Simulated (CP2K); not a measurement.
# AM1 run of C2H5BrGe (SMILES [GeH3]/[CH]=C\Br)

Aim: the vertical ionisation energy of C2H5BrGe at AM1, from 2 runs. 

The calculation is run with CP2K 2026.2.

6 further runs of the same task are left out: 2 that didn't finish, 4 set aside as unsound or not needed.

## (1) The molecule

The species is C2H5BrGe (9 atoms), meant as a singlet with charge 0. As SMILES, `[GeH3]/[CH]=C\Br`. The shape comes from a force field and isn't a relaxed structure.

Bond lengths: Ge1–C2 1.864 Å, C2–C3 1.310 Å, C3–Br4 1.958 Å, Ge1–H5 1.577 Å, Ge1–H6 1.562 Å, Ge1–H7 1.590 Å, C2–H8 1.062 Å, C3–H9 1.098 Å. Some angles: Ge1–C2–C3 122.6°, C2–C3–Br4 126.9°, Ge1–C2–H8 119.9°, C3–C2–H8 117.5°, C2–Ge1–H5 111.1°, C2–Ge1–H6 112.7°, C2–Ge1–H7 110.1°, C2–C3–H9 121.1°, Br4–C3–H9 111.9°, H5–Ge1–H6 109.0°.

## (2) Energy and forces at AM1

Contents of molecule.xyz:

```xyz
9

Ge    -1.214900     0.345400     0.021300
C      0.266000    -0.765700    -0.195000
C      1.493900    -0.353800     0.004900
Br     2.058800     1.439900     0.551900
H     -2.551200    -0.412600    -0.332600
H     -1.327900     0.925000     1.467300
H     -1.110400     1.593600    -0.958200
H      0.130900    -1.772900    -0.502900
H      2.343200    -1.045000    -0.073800
```

Contents of run.inp:

```
&force_eval
    method Quickstep
    &dft
        charge 0
        multiplicity 1
        ! Quickstep
        &qs
            method AM1
            eps_default 1.0E-10
            &se
                &coulomb
                    cutoff [angstrom] 50
                    rc_range [angstrom] 0
                &end
                &exchange
                    cutoff [angstrom] 50
                    rc_range [angstrom] 0
                &end
            &end
        &end
        ! isolated system
        &poisson
            periodic NONE
            poisson_solver ANALYTIC
        &end
        ! SCF settings
        &scf
            scf_guess ATOMIC
            eps_scf 1.0E-07
            max_scf 150
            added_mos 4
            &diagonalization
                algorithm STANDARD
            &end
            &mixing
                method DIRECT_P_MIXING
                alpha 0.4
            &end
        &end
        ! extra output
        &print
            &moments
                periodic F
                reference COM
                max_moment 1
            &end
            &mo ON
                energies T
                occupation_numbers T
                ndigits 6
                &each
                    qs_scf 0
                &end
                add_last NUMERIC
            &end
            &hirshfeld OFF
            &end
        &end
    &end
    ! structure
    &subsys
        ! box in angstrom
        &cell
            abc [angstrom] 16.9 15.4 14.4
            periodic NONE
        &end
        &topology
            coord_file_name molecule.xyz
            coord_file_format XYZ
            &center_coordinates
            &end
        &end
    &end
    &print
        &forces ON
        &end
    &end
&end
&global
    project_name run
    run_type ENERGY_FORCE
    print_level MEDIUM
&end
```

The run is started by

```
$ OMP_NUM_THREADS=1 cp2k.psmp -i run.inp > run.out 2>&1
```

Standard output:

```text
CP2K| version string:                                       CP2K version 2026.2
[...]
 GLOBAL| Method name                                                        CP2K
[...]
 GLOBAL| Run type                                                   ENERGY_FORCE
[...]
                             - Atoms:                                          9
[...]
                             - Spherical basis functions:                     21
[...]
 Number of electrons:                                                         24
[...]
     1 P_Mix/Diag. 0.40E+00    0.0     0.91417667       -23.1186040621 -2.31E+01
[...]
    38 DIIS/Diag.  0.86E-07    0.0     0.00000010       -27.8849859799 -2.84E-14
  *** SCF run converged in    38 steps ***
  Core-core repulsion energy [eV]:                           1275.80797720319151
  Core Hamiltonian energy [eV]:                             -1191.87657223640622
  Two-electron integral energy [eV]:                        -1685.44092460357206
  Electronic energy [eV]:                                   -2034.59703453819202
  Total energy [eV]:                                         -758.78905733500062
  Atomic reference energy [eV]:                               760.79482035045680
  Heat of formation [kcal/mol]:                                46.25399762207608
[...]
 SE_DIPOLE| Moment [Debye]          0.72428061       1.11927442       0.31078600
 SE_DIPOLE| Derivative [a.u.]       0.00000000       0.00000000       0.00000000
 ENERGY| Total FORCE_EVAL ( QS ) energy [hartree]            -27.884985979945963
 FORCES| Atomic forces [hartree/bohr]
 FORCES|   Atom     x               y               z               |f|
 FORCES|      1 -3.44079207E-02  2.74922383E-02 -3.50720673E-03   4.41817685E-02
 FORCES|      2  1.10821936E-02  1.05758813E-02  2.55564806E-03   1.55304739E-02
 FORCES|      3  3.02754391E-02  2.76262094E-02  1.47355444E-02   4.35539427E-02
 FORCES|      4 -1.28154342E-02 -3.29129956E-02 -1.05670329E-02   3.68668254E-02
 FORCES|      5  8.26749089E-03  2.24062078E-03  2.12159182E-03   8.82456452E-03
 FORCES|      6  1.70006805E-03 -3.84366031E-03 -3.05280419E-03   5.19457114E-03
 FORCES|      7  3.03659977E-04 -9.73647232E-03  5.98507133E-03   1.14329428E-02
 FORCES|      8 -1.00691458E-02 -2.62915757E-02 -7.44348176E-03   2.91211276E-02
 FORCES|      9  5.66364902E-03  4.84975408E-03 -8.27330009E-04   7.50210036E-03
 FORCES| Sum    -2.22044605E-16  3.88578059E-16 -5.03069808E-17
 FORCES| Total atomic force                                       4.50363749E-16
[...]
```

It took 0.98 s on 1 thread of Intel Xeon 6975P-C (Granite Rapids), shared host; peak memory 0.19 GiB.

## (3) The doublet cation

molecule.xyz is that of step 2.

Contents of molecule.inp:

```
&FORCE_EVAL
   METHOD QUICKSTEP
   &DFT
      CHARGE 1
      MULTIPLICITY 2
      UKS T
      ! Quickstep
      &QS
         METHOD AM1
         EPS_DEFAULT 1.0E-10
         &SE
            &COULOMB
               CUTOFF [angstrom] 50
               RC_RANGE [angstrom] 0
            &END
            &EXCHANGE
               CUTOFF [angstrom] 50
               RC_RANGE [angstrom] 0
            &END
         &END
      &END
      ! isolated system
      &POISSON
         PERIODIC NONE
         POISSON_SOLVER ANALYTIC
      &END
      ! SCF settings
      &SCF
         SCF_GUESS ATOMIC
         EPS_SCF 1.0E-07
         MAX_SCF 30
         &OT ON
            MINIMIZER DIIS
            PRECONDITIONER FULL_ALL
         &END
         &OUTER_SCF
            EPS_SCF 1.0E-07
            MAX_SCF 10
         &END
      &END
      &PRINT
         &MOMENTS
            PERIODIC F
            REFERENCE COM
            MAX_MOMENT 1
         &END
         &MO_CUBES
            NLUMO 3
            NHOMO -1
            WRITE_CUBE F
         &END
         &HIRSHFELD OFF
         &END
      &END
   &END
   ! atoms, cell and kinds
   &SUBSYS
      ! box in angstrom
      &CELL
         ABC [angstrom] 16.9 15.4 14.4
         PERIODIC NONE
      &END
      &TOPOLOGY
         COORD_FILE_NAME molecule.xyz
         COORD_FILE_FORMAT XYZ
         &CENTER_COORDINATES
         &END
      &END
   &END
   ! extra output
   &PRINT
      &FORCES ON
      &END
   &END
&END
&GLOBAL
   PROJECT_NAME molecule
   RUN_TYPE ENERGY_FORCE
   PRINT_LEVEL MEDIUM
&END
```

The run is started by

```
$ OMP_NUM_THREADS=1 cp2k.psmp -i molecule.inp -o molecule.out
```

Standard output:

```text
CP2K| version string:                                       CP2K version 2026.2
[...]
 GLOBAL| Method name                                                        CP2K
[...]
 GLOBAL| Run type                                                   ENERGY_FORCE
[...]
                             - Atoms:                                          9
[...]
                             - Spherical basis functions:                     21
[...]
 Number of electrons:                                                         12
[...]
     1 OT DIIS     0.15E+00    0.0     0.18464372       -23.5958801780 -2.36E+01
[...]
    25 OT DIIS     0.15E+00    0.0     0.00000009       -27.5213771592 -2.50E-12
  *** SCF run converged in    25 steps ***
  Core-core repulsion energy [eV]:                           1275.80797720319151
  Core Hamiltonian energy [eV]:                             -1150.24370278247920
  Two-electron integral energy [eV]:                        -1748.91806512140306
  Electronic energy [eV]:                                   -2024.70273534318085
  Total energy [eV]:                                         -748.89475813998922
  Atomic reference energy [eV]:                               760.79482035045680
  Heat of formation [kcal/mol]:                               274.42197554946245
[...]
 SE_DIPOLE| Moment [Debye]         -0.80998860       2.81410107       0.74398833
 SE_DIPOLE| Derivative [a.u.]       0.00000000       0.00000000       0.00000000
 *** WARNING in qs_scf_post_se.F:140 :: Printing of MO cube files not ***
 *** implemented for Semi-Empirical method.                           ***
 ENERGY| Total FORCE_EVAL ( QS ) energy [hartree]            -27.521377159199140
 FORCES| Atomic forces [hartree/bohr]
 FORCES|   Atom     x               y               z               |f|
 FORCES|      1 -3.52693451E-02  2.15468342E-02 -2.48134223E-03   4.14047078E-02
 FORCES|      2 -5.44799784E-02 -1.60736745E-03 -5.25371778E-03   5.47563077E-02
 FORCES|      3  1.01628890E-01  7.36818980E-02  3.17549715E-02   1.29482940E-01
 FORCES|      4 -1.92570037E-02 -5.45274922E-02 -1.83710078E-02   6.06759716E-02
 FORCES|      5  4.81010952E-03  1.58318039E-03  1.51708513E-03   5.28631829E-03
 FORCES|      6  8.48060790E-04 -1.57545829E-03  2.03756293E-04   1.80077554E-03
 FORCES|      7  5.24101376E-04 -6.27062101E-03  3.58534470E-03   7.24224183E-03
 FORCES|      8 -1.06064524E-02 -3.28444073E-02 -1.17100957E-02   3.64469239E-02
 FORCES|      9  1.18016176E-02  1.34336635E-05  7.55005812E-04   1.18257512E-02
 FORCES| Sum    -1.38777878E-16 -8.32667268E-17 -6.93889390E-18
 FORCES| Total atomic force                                       1.61990109E-16
[...]
```

Run time: 1.4 s. Hardware: 1 thread of Intel Xeon 6975P-C (Granite Rapids), shared host; peak memory 0.19 GiB.

## (4) Outcome

At AM1:

```
                                                   quantity           value
                             singlet C2H5BrGe: total energy    -27.88499 Eh
                            singlet C2H5BrGe: dipole moment          1.37 D
                              singlet C2H5BrGe: HOMO energy       -10.22 eV
                              singlet C2H5BrGe: LUMO energy         0.37 eV
                            singlet C2H5BrGe: HOMO–LUMO gap        10.60 eV
singlet C2H5BrGe: heat of formation at this unrelaxed shape   46.3 kcal/mol
                 singlet C2H5BrGe: largest force on an atom      2.272 eV/Å
                               doublet cation: total energy    -27.52138 Eh
  doublet cation: heat of formation at this unrelaxed shape  274.4 kcal/mol
                   doublet cation: largest force on an atom      6.658 eV/Å
         vertical ionisation energy (to the doublet cation)        9.894 eV
```

What this shows: Removing an electron at fixed nuclei costs 9.89 eV (228 kcal/mol). The largest force (singlet C2H5BrGe) is 2.27 eV/Å: the shape isn't a stationary point for this species at this level.
